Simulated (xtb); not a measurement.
**C2H5ClGeS (SMILES C=C[S][GeH2][Cl]): GFN2-xTB**

What is the vertical ionisation energy of C2H5ClGeS at GFN2-xTB? 

The results are computed with xtb 6.7.1.

16 further runs of the same task are left out: 16 set aside as unsound or not needed.

## Step 1: The system as given

C2H5ClGeS: 10 atoms, total charge 0, spin state singlet. As SMILES, `C=C[S][GeH2][Cl]`. The shape comes from GFN2-xTB, which is rough for such elements, and wasn't checked as a minimum. This is one conformer, not always the lowest.

Bond lengths: C1–C2 1.317 Å, C2–S3 1.789 Å, S3–Ge4 2.216 Å, Ge4–Cl5 2.107 Å, C1–H6 1.077 Å, C1–H7 1.077 Å, C2–H8 1.079 Å, Ge4–H9 1.521 Å, Ge4–H10 1.514 Å. Some angles: C1–C2–S3 122.7°, C2–S3–Ge4 99.3°, S3–Ge4–Cl5 111.1°, C1–C2–H8 123.5°, S3–C2–H8 113.7°, C2–C1–H6 121.2°, C2–C1–H7 121.7°, S3–Ge4–H9 112.4°, S3–Ge4–H10 107.5°, Cl5–Ge4–H9 106.6°.

## Step 2: Energy and gradient at GFN2-xTB

detailed.inp

```
$chrg 0
$spin 0
$end
```

coord

```
$coord angs
     0.0605400     0.9377600     1.6057100  C
     0.7586800    -0.0722500     1.1293700  C
     1.4932900    -0.0550500    -0.5022100  S
    -0.2779600    -0.6364400    -1.6993600  Ge
    -1.9113700     0.6339300    -1.3017200  Cl
    -0.3458400     0.9140100     2.6030900  H
    -0.1264100     1.8225900     1.0207400  H
     0.9877600    -0.9592100     1.6994900  H
    -0.7438300    -2.0515100    -1.3949500  H
     0.1051500    -0.5338300    -3.1601700  H
$end
```

On the command line:

```sh
$ xtb coord --grad --gfn 2 --input detailed.inp --parallel 1 | tee out.txt
```

The log of the run:

```text
* xtb version 6.7.1
[...]
          :  # basis functions                  43          :
[...]
          :  # electrons                        30          :
[...]
          :  Hamiltonian                  GFN2-xTB          :
[...]
          :  net charge                          0          :
          :  unpaired electrons                  0          :
[...]
   *** convergence criteria satisfied after 15 iterations ***
[...]
         ::                     SUMMARY                     ::
         :::::::::::::::::::::::::::::::::::::::::::::::::::::
         :: total energy             -16.586617840336 Eh    ::
         :: gradient norm              0.000420661947 Eh/a0 ::
         :: HOMO-LUMO gap              3.747079729132 eV    ::
         ::.................................................::
         :: SCC energy               -16.722784190492 Eh    ::
         :: -> isotropic ES           -0.000697238311 Eh    ::
         :: -> anisotropic ES          0.000835005691 Eh    ::
         :: -> anisotropic XC          0.009035622561 Eh    ::
         :: -> dispersion             -0.008418552857 Eh    ::
         :: repulsion energy           0.136166350156 Eh    ::
         :: add. restraining           0.000000000000 Eh    ::
         :: total charge              -0.000000000000 e     ::
         :::::::::::::::::::::::::::::::::::::::::::::::::::::
[...]
        15        2.0000           -0.3817796             -10.3888 (HOMO)
        16                         -0.2440770              -6.6417 (LUMO)
[...]
     #   Z          covCN         q      C6AA      α(0)
     1   6 C        2.877    -0.080    30.000     8.979
     2   6 C        2.882     0.018    27.611     8.614
     3  16 S        1.905    -0.203   149.701    20.593
     4  32 Ge       3.576     0.231   167.939    23.313
     5  17 Cl       0.817    -0.148   103.676    15.576
     6   1 H        0.926     0.058     2.216     2.328
     7   1 H        0.926     0.069     2.092     2.262
     8   1 H        0.926     0.052     2.291     2.367
     9   1 H        0.933    -0.003     3.101     2.753
    10   1 H        0.935     0.005     2.976     2.697
[...]
     #   Z sym  total        # sym  WBO       # sym  WBO       # sym  WBO
 ---------------------------------------------------------------------------
     1   6 C    3.990 --     2 C    1.970     7 H    0.968     6 H    0.965
     2   6 C    3.967 --     1 C    1.970     3 S    0.984     8 H    0.964
     3  16 S    2.244 --     2 C    0.984     4 Ge   0.966
     4  32 Ge   3.815 --     5 Cl   1.182     3 S    0.966    10 H    0.798
                             9 H    0.790
     5  17 Cl   1.368 --     4 Ge   1.182
     6   1 H    0.996 --     1 C    0.965
     7   1 H    0.995 --     1 C    0.968
     8   1 H    0.997 --     2 C    0.964
     9   1 H    1.000 --     4 Ge   0.790
    10   1 H    1.000 --     4 Ge   0.798
 ---------------------------------------------------------------------------
[...]
molecular dipole:
                 x           y           z       tot (Debye)
 q only:       -0.098      -0.328       0.177
   full:       -0.389      -0.358       0.282       1.522
molecular quadrupole (traceless):
[...]
          | TOTAL ENERGY              -16.586617840336 Eh   |
          | GRADIENT NORM               0.000420661947 Eh/α |
          | HOMO-LUMO GAP               3.747079729132 eV   |
           -------------------------------------------------
[...]
```

Standard error:

```text
normal termination of xtb
```

It took 0.051 s on 1 thread of Intel Xeon Platinum 8259CL at 2.50GHz (Skylake/Cascade Lake), shared host.

## Step 3: The doublet cation

struc.tmol

```
$coord
      0.114404019585      1.772109570629      3.034352135573  c
      1.433697416231     -0.136532712504      2.134199993369  c
      2.821909124642     -0.104029423161     -0.949039357048  s
     -0.525268273601     -1.202697294757     -3.211324987144  ge
     -3.611965822826      1.197954082184     -2.459894290948  cl
     -0.653542882941      1.727228575169      4.919127177752  h
     -0.238880279414      3.444195937482      1.928919044451  h
      1.866595876860     -1.812644196002      3.211570651540  h
     -1.405634983280     -3.876792041931     -2.636073457547  h
      0.198704702004     -1.008792497109     -5.971855807259  h
$end
```

On the command line:

```sh
$ xtb --json --chrg 1 -u 1 --gfn2 --grad -- struc.tmol > xtb.out
```

The log of the run, shortened:

```text
* xtb version 6.7.1
[...]
          :  # basis functions                  43          :
[...]
          :  # electrons                        29          :
[...]
          :  Hamiltonian                  GFN2-xTB          :
[...]
          :  net charge                          1          :
          :  unpaired electrons                  1          :
[...]
   *** convergence criteria satisfied after 20 iterations ***
[...]
         ::                     SUMMARY                     ::
         :::::::::::::::::::::::::::::::::::::::::::::::::::::
         :: total energy             -16.091847227160 Eh    ::
         :: gradient norm              0.036352046969 Eh/a0 ::
         :: HOMO-LUMO gap              4.637795865645 eV    ::
         ::.................................................::
         :: SCC energy               -16.228013577313 Eh    ::
         :: -> isotropic ES            0.084020387621 Eh    ::
         :: -> anisotropic ES         -0.008012902421 Eh    ::
         :: -> anisotropic XC          0.004155601332 Eh    ::
         :: -> dispersion             -0.007464357134 Eh    ::
         :: repulsion energy           0.136166350152 Eh    ::
         :: add. restraining           0.000000000000 Eh    ::
         :: total charge               1.000000000227 e     ::
         :::::::::::::::::::::::::::::::::::::::::::::::::::::
[...]
        15        1.0664           -0.5979777             -16.2718 (HOMO)
        16                         -0.4275419             -11.6340 (LUMO)
[...]
molecular dipole:
                 x           y           z       tot (Debye)
 q only:        0.524      -0.500      -0.745
   full:        0.207      -0.346      -0.716       2.089
molecular quadrupole (traceless):
[...]
          | TOTAL ENERGY              -16.091847227160 Eh   |
          | GRADIENT NORM               0.036352046969 Eh/α |
          | HOMO-LUMO GAP               4.637795865645 eV   |
           -------------------------------------------------
[...]
```

Standard error:

```text
normal termination of xtb
```

It took 0.067 s on 1 thread of Intel Xeon Platinum 8259CL at 2.50GHz (Skylake/Cascade Lake), shared host.

## Step 4: Summary of results

At GFN2-xTB:

| quantity | value |
| --- | --- |
| singlet C2H5ClGeS: total energy | -16.58662 Eh |
| singlet C2H5ClGeS: dipole moment | 1.52 D |
| singlet C2H5ClGeS: HOMO energy | -10.39 eV |
| singlet C2H5ClGeS: LUMO energy | -6.64 eV |
| singlet C2H5ClGeS: HOMO–LUMO gap | 3.75 eV |
| singlet C2H5ClGeS: dispersion energy | -22.10 kJ/mol |
| singlet C2H5ClGeS: largest force on an atom | 0.011 eV/Å |
| singlet C2H5ClGeS: mean polarisability (D4 model) | 89.5 bohr³ |
| doublet cation: total energy | -16.09185 Eh |
| doublet cation: HOMO energy (partly filled) | -16.27 eV |
| doublet cation: LUMO energy | -11.63 eV |
| doublet cation: dispersion energy | -19.60 kJ/mol |
| doublet cation: largest force on an atom | 1.406 eV/Å |
| doublet cation: mean polarisability (D4 model) | 85.4 bohr³ |
| vertical ionisation energy (to the doublet cation) | 13.463 eV |

In words: The vertical ionisation energy comes to 13.46 eV (1299 kJ/mol). No empirical shift is applied, and without it xTB methods put this difference several eV too high. Mulliken charges (singlet C2H5ClGeS) run from -0.20 on S3 to +0.23 on Ge4.
